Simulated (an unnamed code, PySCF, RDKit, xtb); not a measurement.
# Solving SiNHBrOF, step by step, part 2 of 2

Only the formula SiNHBrOF is given. Aim: find the structure of lowest free energy at 298.15 K, then its properties.

xtb, the unnamed code and PySCF; isolated molecules. The steps go on from the part before.

## Step 12: The ranking

Energies in kcal/mol from c771a; G adds the thermal terms to the CCSD(T)/def2-SVP + MP2/def2-TZVPP - MP2/def2-SVP energy. The columns left of the relaxed level are at the tight-binding geometries.

| label | SMILES | spin | r2SCAN-D4/def2-SVP | PBE0-D3(BJ)/def2-SVP | HF/def2-SVP | MP2/def2-SVP | CCSD(T)/def2-SVP + MP2/def2-TZVPP - MP2/def2-SVP | G | share at equilibrium | T1 |
| --- | --- | --- | --- | --- | --- | --- | --- | --- | --- | --- |
| c771a | F[Si@]1(Br)NO1 | singlet | 0.0 | 0.0 | 0.0 | 0.0 | 0.0 | 0.0 | 100.0 % | 0.012 |
| c739at | O=N[Si@H](F)Br | triplet | 17.4 | 9.6 | -8.4 | 17.7 | 29.5 | 25.6 | < 0.1 % | 0.013 |
| c739a | O=N[Si@H](F)Br | singlet | 29.5 | 22.1 | 14.7 | 22.7 | 32.0 | 28.3 | < 0.1 % | 0.013 |

Lowest found: c771a, `F[Si@]1(Br)NO1`, a singlet of point group C1. Bond lengths: Br1–Si5 2.169 Å, F2–Si5 1.595 Å, N3–Si5 1.713 Å, O4–Si5 1.636 Å, N3–H6 1.026 Å. Angles: Br1–Si5–F2 108.2°, Br1–Si5–N3 125.3°, Br1–Si5–O4 120.1°, F2–Si5–N3 118.7°, F2–Si5–O4 120.2°, N3–Si5–O4 56.6°, Si5–N3–H6 113.9°. A long bond or contact: N3–O4 1.589 Å.

```xyz
6

Br    0.3023   -1.3875    2.7957
F     0.8176   -2.7183    0.0801
N    -1.9160   -1.9337    0.2045
O    -1.0510   -0.6429   -0.1293
Si   -0.2981   -1.7970    0.7518
H    -2.6108   -1.5823    0.8721
```

## Step 13: Density, orbitals and dipole (PBE0/def2-TZVPD)

File input.yaml:

```yaml
crystal:
  periodic: [false, false, false]
  atoms:
    - {symbol: Br, position_ang: [0.302285, -1.387519, 2.795663]}
    - {symbol: F, position_ang: [0.817594, -2.718273, 0.080108]}
    - {symbol: N, position_ang: [-1.915996, -1.933716, 0.204481]}
    - {symbol: O, position_ang: [-1.050958, -0.642850, -0.129330]}
    - {symbol: Si, position_ang: [-0.298081, -1.796961, 0.751807]}
    - {symbol: H, position_ang: [-2.610787, -1.582343, 0.872089]}
basis:
  gaussian: {orbitals: def2-TZVPD}
hamiltonian: {xc: pbe0}
output: {forces: true, orbitals: {seedname: orbitals}}
```

Started as:

```console
$ dft run input.yaml --threads 1 --pin off --max-ram 2610MiB --events-out events.jsonl --progress --plain --runs-dir runs
```

The program printed, cut to the lines that bear on the results:

```text
Warning: RAYON_NUM_THREADS=1 ignored (pool sized by the plan → 1); use --threads N
Functional definition: PBE0
  name "PBE0"
[...]
1379 factors; their error is unknown
[...]
mean field -84181.05785593 eV, -3093.5968162350 hartree, gradient 4.4e-5 eV, S^2 0.000000; 0 other end points of the search recorded, 0 dependent functions left out
[...]
reference -84181.05790111 eV, -3093.5968178955 hartree; 37, 37 occupied and 189, 189 virtual orbitals, 1379 factors
Total energy: -84181.05790111 eV, -3093.5968178955 hartree
Atom 0 at     0.302285    -1.387519     2.795663 Å, force    -0.006330    -0.026607    -0.097975 eV/Å
Atom 1 at     0.817594    -2.718273     0.080108 Å, force    -0.682539     0.557978     0.399024 eV/Å
Atom 2 at    -1.915996    -1.933716     0.204481 Å, force     0.178437     0.051782     0.234852 eV/Å
Atom 3 at    -1.050958    -0.642850    -0.129330 Å, force     0.355777    -0.457716     0.351124 eV/Å
Atom 4 at    -0.298081    -1.796961     0.751807 Å, force    -0.005626    -0.047835    -0.752286 eV/Å
Atom 5 at    -2.610787    -1.582343     0.872089 Å, force     0.160281    -0.077601    -0.134739 eV/Å
Dipole moment:    -0.004924    -0.050003     0.525898 e Å
```

Run time: 7.8 s. Hardware: 1 thread of AMD EPYC 9R45 (Zen 5), shared host; peak memory 0.67 GiB.

## Step 14: Frequencies after a tight-binding relaxation (GFN2-xTB)

File start.xyz:

```xyz
6
c771a
Br     0.302285    -1.387519     2.795663
F      0.817594    -2.718273     0.080108
N     -1.915996    -1.933716     0.204481
O     -1.050958    -0.642850    -0.129330
Si    -0.298081    -1.796961     0.751807
H     -2.610787    -1.582343     0.872089
```

Started as:

```console
$ xtb start.xyz --gfn 2 --ohess tight
```

The program printed, cut to the lines that bear on the results:

```text
* xtb version 6.7.1
[...]
          :  # basis functions                  33          :
[...]
          :  # electrons                        30          :
[...]
          :  Hamiltonian                  GFN2-xTB          :
[...]
          :  net charge                          0          :
          :  unpaired electrons                  0          :
[...]
   *** convergence criteria satisfied after 16 iterations ***
[...]
   *** GEOMETRY OPTIMIZATION CONVERGED AFTER 10 ITERATIONS ***
[...]
   *** convergence criteria satisfied after 3 iterations ***
[...]
         ::                     SUMMARY                     ::
         :::::::::::::::::::::::::::::::::::::::::::::::::::::
         :: total energy             -18.092450996429 Eh    ::
         :: gradient norm              0.000075101385 Eh/a0 ::
         :: HOMO-LUMO gap              5.262467262398 eV    ::
         ::.................................................::
         :: SCC energy               -18.171809563580 Eh    ::
         :: -> isotropic ES            0.055514144637 Eh    ::
         :: -> anisotropic ES         -0.006513810282 Eh    ::
         :: -> anisotropic XC         -0.007960824394 Eh    ::
         :: -> dispersion             -0.004334972811 Eh    ::
         :: repulsion energy           0.079358567151 Eh    ::
         :: add. restraining           0.000000000000 Eh    ::
         :: total charge               0.000000000000 e     ::
         :::::::::::::::::::::::::::::::::::::::::::::::::::::
[...]
        15        2.0000           -0.4316290             -11.7452 (HOMO)
        16                         -0.2382374              -6.4828 (LUMO)
[...]
     #   Z          covCN         q      C6AA      α(0)
     1  35 Br       0.831    -0.076   186.849    22.039
     2   9 F        0.706    -0.215    11.407     3.988
     3   7 N        2.551    -0.232    26.114     7.589
     4   8 O        1.640    -0.319    19.347     5.937
     5  14 Si       3.127     0.661   147.312    26.015
     6   1 H        0.860     0.181     1.208     1.722
[...]
          | TOTAL ENERGY              -18.092450996438 Eh   |
          | TOTAL ENTHALPY            -18.062689262023 Eh   |
          | TOTAL FREE ENERGY         -18.100590548234 Eh   |
          | GRADIENT NORM               0.000075117888 Eh/α |
[...]
```

## Step 15: Electronic excitations (TD-PBE0/def2-SVPD)

An in-house driver calls PySCF's response routines at TD-PBE0/def2-SVPD; it has no typed input.

The program printed:

```text
coarse grid: 31816 points
cycle   1  E = -3092.7872383319  dE = -3.922e-01  |g| = 7.633e-01  |ddm| = 3.433e+00
cycle   2  E = -3092.4741701543  dE =  3.131e-01  |g| = 1.464e+00  |ddm| = 2.103e+00
cycle   3  E = -3092.8949429535  dE = -4.208e-01  |g| = 2.078e-01  |ddm| = 1.352e+00
cycle   4  E = -3092.9026657996  dE = -7.723e-03  |g| = 7.906e-02  |ddm| = 2.632e-01
cycle   5  E = -3092.9038618993  dE = -1.196e-03  |g| = 1.194e-02  |ddm| = 7.918e-02
cycle   6  E = -3092.9038884464  dE = -2.655e-05  |g| = 4.398e-03  |ddm| = 1.837e-02
cycle   7  E = -3092.9038933329  dE = -4.886e-06  |g| = 7.262e-04  |ddm| = 6.505e-03
final grid: 64176 points
cycle   8  E = -3092.9038239785  dE =  1.859e-07  |g| = 1.297e-03  |ddm| = 2.746e-03
cycle   9  E = -3092.9038227766  dE =  1.202e-06  |g| = 2.768e-03  |ddm| = 3.321e-03
cycle  10  E = -3092.9038243133  dE = -1.537e-06  |g| = 2.472e-04  |ddm| = 2.254e-03
cycle  11  E = -3092.9038243266  dE = -1.335e-08  |g| = 1.437e-05  |ddm| = 2.966e-04
cycle  12  E = -3092.9038243267  dE = -9.140e-11  |g| = 9.766e-06  |ddm| = 2.827e-05
converged SCF energy = -3092.9038243267

Static polarisability (au): isotropic 53.755, principal 46.499 49.058 65.707

Singlet excitations
state   eV       nm        f      main configurations
  1   5.0823    244.0   0.00584   H->L+1 0.67, H->L 0.23
  2   5.4939    225.7   0.01090   H->L 0.76, H->L+1 0.21
  3   6.8075    182.1   0.00540   H-1->L 0.54, H-1->L+1 0.28
  4   6.8412    181.2   0.03700   H->L+2 0.78, H->L+1 0.09
  5   6.9735    177.8   0.03108   H-1->L 0.42, H-1->L+1 0.35
  6   7.0799    175.1   0.01346   H-2->L 0.94
  7   7.3581    168.5   0.00468   H->L+3 0.84
  8   7.5930    163.3   0.00047   H-2->L+1 0.55, H-1->L+1 0.22, H-3->L 0.12

Triplet excitations (Tamm-Dancoff, eV): 4.0330 5.1145 5.8150
```

The roots found:

| excited state | energy (eV) | strength |
| --- | --- | --- |
| 1 | 5.082 | 0.0058 |
| 2 | 5.494 | 0.0109 |
| 3 | 6.808 | 0.0054 |
| 4 | 6.841 | 0.0370 |
| 5 | 6.973 | 0.0311 |
| 6 | 7.080 | 0.0135 |
| 7 | 7.358 | 0.0047 |
| 8 | 7.593 | 0.0005 |

## Step 16: NMR shieldings (GIAO PBE0/pcSseg-1)

An in-house driver calls PySCF's response routines at GIAO PBE0/pcSseg-1; it has no typed input.

The program printed:

```text
coarse grid: 31816 points
cycle   1  E = -3093.0267297920  dE = -5.037e-01  |g| = 1.066e+00  |ddm| = 2.627e+00
cycle   2  E = -3092.7068414239  dE =  3.199e-01  |g| = 1.580e+00  |ddm| = 1.573e+00
cycle   3  E = -3093.1311128929  dE = -4.243e-01  |g| = 4.074e-01  |ddm| = 1.224e+00
cycle   4  E = -3093.1572566323  dE = -2.614e-02  |g| = 1.521e-01  |ddm| = 2.767e-01
cycle   5  E = -3093.1612885669  dE = -4.032e-03  |g| = 3.341e-02  |ddm| = 1.072e-01
cycle   6  E = -3093.1614617677  dE = -1.732e-04  |g| = 4.735e-03  |ddm| = 1.867e-02
cycle   7  E = -3093.1614649982  dE = -3.231e-06  |g| = 1.694e-03  |ddm| = 5.215e-03
final grid: 64176 points
cycle   8  E = -3093.1614258167  dE =  7.635e-07  |g| = 2.651e-03  |ddm| = 3.374e-03
cycle   9  E = -3093.1614223547  dE =  3.462e-06  |g| = 4.968e-03  |ddm| = 4.841e-03
cycle  10  E = -3093.1614271991  dE = -4.844e-06  |g| = 7.292e-04  |ddm| = 3.086e-03
cycle  11  E = -3093.1614273050  dE = -1.059e-07  |g| = 7.946e-05  |ddm| = 5.017e-04
cycle  12  E = -3093.1614273062  dE = -1.137e-09  |g| = 1.232e-05  |ddm| = 6.185e-05
cycle  13  E = -3093.1614273062  dE = -3.683e-11  |g| = 7.159e-06  |ddm| = 1.960e-05
converged SCF energy = -3093.1614273062

GIAO shielding tensors (ppm)
atom      isotropic    diamagn.    paramagn.     s11        s22        s33       span
  0 Br    2644.597    3125.304    -480.707   2254.337   2652.050   3027.405    773.068
  1 F      306.778     467.288    -160.509    225.582    261.894    432.858    207.276
  2 N       83.266     317.554    -234.288    -48.986     75.109    223.676    272.662
  3 O      177.879     389.799    -211.920     77.012    188.451    268.175    191.163
  4 Si     393.351     878.950    -485.599    326.980    385.685    467.388    140.408
  5 H       25.666      29.470      -3.804     22.451     23.994     30.554      8.103
```

Isotropic shieldings, averaged over atoms that the bond graph makes equivalent (absolute, not shifts; non-relativistic, which misses 10 ppm and more beside bromine and heavier atoms):

| atoms | shielding (ppm) |
| --- | --- |
| Br1 | 2644.6 |
| F2 | 306.8 |
| N3 | 83.3 |
| O4 | 177.9 |
| Si5 | 393.4 |
| H6 | 25.67 |

## Step 17: The cation at the same geometry (PBE0/def2-TZVPD)

Edit input.yaml of step 13 so:

```diff
@@ -11,3 +11,4 @@
   gaussian: {orbitals: def2-TZVPD}
-hamiltonian: {xc: pbe0}
-output: {forces: true, orbitals: {seedname: orbitals}}
+total_charge: 1
+magnetization: {spin_polarized: true, initial_magnetization: 1}
+hamiltonian: {xc: {name: PBE0}}
```

Started as:

```console
$ dft run input.yaml --threads 1 --pin off --max-ram 2610MiB --events-out events.jsonl --progress --plain --runs-dir runs
```

The program printed:

```text
Warning: RAYON_NUM_THREADS=1 ignored (pool sized by the plan → 1); use --threads N
[... 2 set-up lines as earlier in the session ...]
  parameter a = 0.25
  parameter kappa = 0.804
  parameter beta = 0.06672455060314922
  exchange = (1 - a)*pbe_x(kappa = kappa, mu = beta*pi^2/3) + a*exact_x
  correlation = pbe_c(beta = beta)
1379 factors; their error is unknown
mean field evaluation 1: about -84152.4994 eV, gradient 6.5e1 eV
mean field evaluation 2: about -84013.5474 eV, gradient 1.7e2 eV
mean field evaluation 4: about -84162.7885 eV, gradient 4.2e1 eV
mean field evaluation 8: about -84170.4397 eV, gradient 1.3e0 eV
mean field evaluation 16: about -84170.7892 eV, gradient 5.1e-2 eV
mean field evaluation 32: about -84170.7272 eV, gradient 3.0e0 eV
mean field -84170.78923665 eV, -3093.2194514369 hartree, gradient 5.1e-5 eV, S^2 0.759407; 2 other end points of the search recorded, 0 dependent functions left out
reference -84170.78927393 eV, -3093.2194528067 hartree; 37, 36 occupied and 189, 190 virtual orbitals, 1379 factors
Total energy: -84170.78927393 eV, -3093.2194528067 hartree
```

It took 15 s on 1 thread of AMD EPYC 9R45 (Zen 5), shared host; peak memory 0.8 GiB.

Difference from the parent: 10.27 eV.

## Step 18: The anion at the same geometry (PBE0/def2-TZVPD)

Edit input.yaml of step 17 so:

```diff
@@ -10,5 +10,11 @@
 basis:
-  gaussian: {orbitals: def2-TZVPD}
-total_charge: 1
-magnetization: {spin_polarized: true, initial_magnetization: 1}
-hamiltonian: {xc: {name: PBE0}}
+  gaussian:
+    orbitals: def2-TZVPD
+scf:
+  lower_state_search: off
+hamiltonian:
+  xc: pbe0
+total_charge: -1
+magnetization:
+  spin_polarized: true
+  initial_magnetization: 1
```

Started as:

```console
$ dft run input.yaml --threads 1 --pin off --max-ram 2610MiB --events-out events.jsonl --progress --plain --runs-dir runs
```

The program printed, cut to the lines that bear on the results:

```text
Warning: RAYON_NUM_THREADS=1 ignored (pool sized by the plan → 1); use --threads N
[... 2 set-up lines as earlier in the session ...]
[...]
1379 factors; their error is unknown
[...]
mean field -84180.85062648 eV, -3093.5892006932 hartree, gradient 6.7e-6 eV, S^2 0.751498; 0 other end points of the search recorded, 0 dependent functions left out
reference -84180.85065805 eV, -3093.5892018533 hartree; 38, 37 occupied and 188, 189 virtual orbitals, 1379 factors
Total energy: -84180.85065805 eV, -3093.5892018533 hartree
Checks for a lower state left out: stability, starts, cluster_reference, orbital_swaps, neighbouring_geometries, increment
```

Run time: 11 s. Hardware: 1 thread of AMD EPYC 9R45 (Zen 5), shared host; peak memory 0.73 GiB.

Parent less the species with the added electron: -0.21 eV. The extra electron isn't bound at this geometry, so the number measures the basis, not the molecule.

## Step 19: The triplet at the same geometry (PBE0/def2-TZVPD)

Edit input.yaml of step 18 so:

```diff
@@ -10,11 +10,4 @@
 basis:
-  gaussian:
-    orbitals: def2-TZVPD
-scf:
-  lower_state_search: off
-hamiltonian:
-  xc: pbe0
-total_charge: -1
-magnetization:
-  spin_polarized: true
-  initial_magnetization: 1
+  gaussian: {orbitals: def2-TZVPD}
+magnetization: {spin_polarized: true, initial_magnetization: 2}
+hamiltonian: {xc: pbe0}
```

Started as:

```console
$ dft run input.yaml --threads 1 --pin off --max-ram 2610MiB --events-out events.jsonl --progress --plain --runs-dir runs
```

The program printed, cut to the lines that bear on the results:

```text
Warning: RAYON_NUM_THREADS=1 ignored (pool sized by the plan → 1); use --threads N
[... 7 set-up lines as earlier in the session ...]
1379 factors; their error is unknown
mean field evaluation 1: about -84153.9703 eV, gradient 6.4e1 eV
mean field evaluation 2: about -83772.1293 eV, gradient 2.2e2 eV
mean field evaluation 4: about -84166.1721 eV, gradient 5.0e1 eV
mean field evaluation 8: about -84176.6959 eV, gradient 1.6e0 eV
mean field evaluation 16: about -84177.0580 eV, gradient 2.3e-2 eV
mean field evaluation 32: about -84177.0061 eV, gradient 3.2e0 eV
mean field -84177.05797244 eV, -3093.4498232279 hartree, gradient 1.2e-5 eV, S^2 2.018453; 2 other end points of the search recorded, 0 dependent functions left out
reference -84177.05802226 eV, -3093.4498250588 hartree; 38, 36 occupied and 188, 190 virtual orbitals, 1379 factors
Total energy: -84177.05802226 eV, -3093.4498250588 hartree
```

Wall time 14 s (1 thread of AMD EPYC 9R45 (Zen 5), shared host); peak memory 0.84 GiB.

It lies 4.00 eV above the singlet.

## Step 20: What came out

What follows sums up all 2 parts.

```
                                                       quantity                                                                    value
                                         lowest structure found                                              F[Si@]1(Br)NO1, singlet, C1
                                                  next finalist                       O=N[Si@H](F)Br, triplet, 25.6 kcal/mol higher in G
                      share at equilibrium, among the finalists                                                                  100.0 %
                                                         funnel  14 starts, 12 minima at GFN2-xTB, 8 screening runs, 3 relaxed, 3 ranked
harmonic wavenumbers, lowest and highest (PBE0-D3(BJ)/def2-SVP)                                                        181 and 3506 cm⁻¹
                            rotational constants, same geometry                                             0.161, 0.05425, 0.04488 cm⁻¹
                                dipole moment (PBE0/def2-TZVPD)                                                                   2.54 D
                                  HOMO energy (PBE0/def2-TZVPD)                                                                 -7.97 eV
                                  LUMO energy (PBE0/def2-TZVPD)                                                                 -1.19 eV
                                HOMO–LUMO gap (PBE0/def2-TZVPD)                                                                  6.78 eV
                          lowest excitation (TD-PBE0/def2-SVPD)                                                      5.08 eV (f = 0.006)
                   strongest of the states computed, same level                                                      6.84 eV (f = 0.037)
            lowest triplet excitation, same level, Tamm-Dancoff                                                                  4.03 eV
                                     vertical ionisation energy                                                                 10.27 eV
                                     vertical electron affinity                       -0.21 eV (unbound: the value depends on the basis)
                                  vertical triplet less singlet                                                                 +4.00 eV
```

**Reading.** `F[Si@]1(Br)NO1` comes out lowest. Among the finalists first place is clear (25.6 kcal/mol); structures outside the list aren't covered. r2SCAN-D4/def2-SVP, PBE0-D3(BJ)/def2-SVP and MP2/def2-SVP already put its bonding pattern lowest among the structures in one piece; HF/def2-SVP favours the triplet O=N[Si@H](F)Br. Lowest found is not proven lowest: the search is finite, and each finalist counts with one conformer. Patterns outside the rules of the enumeration were met only by chance.
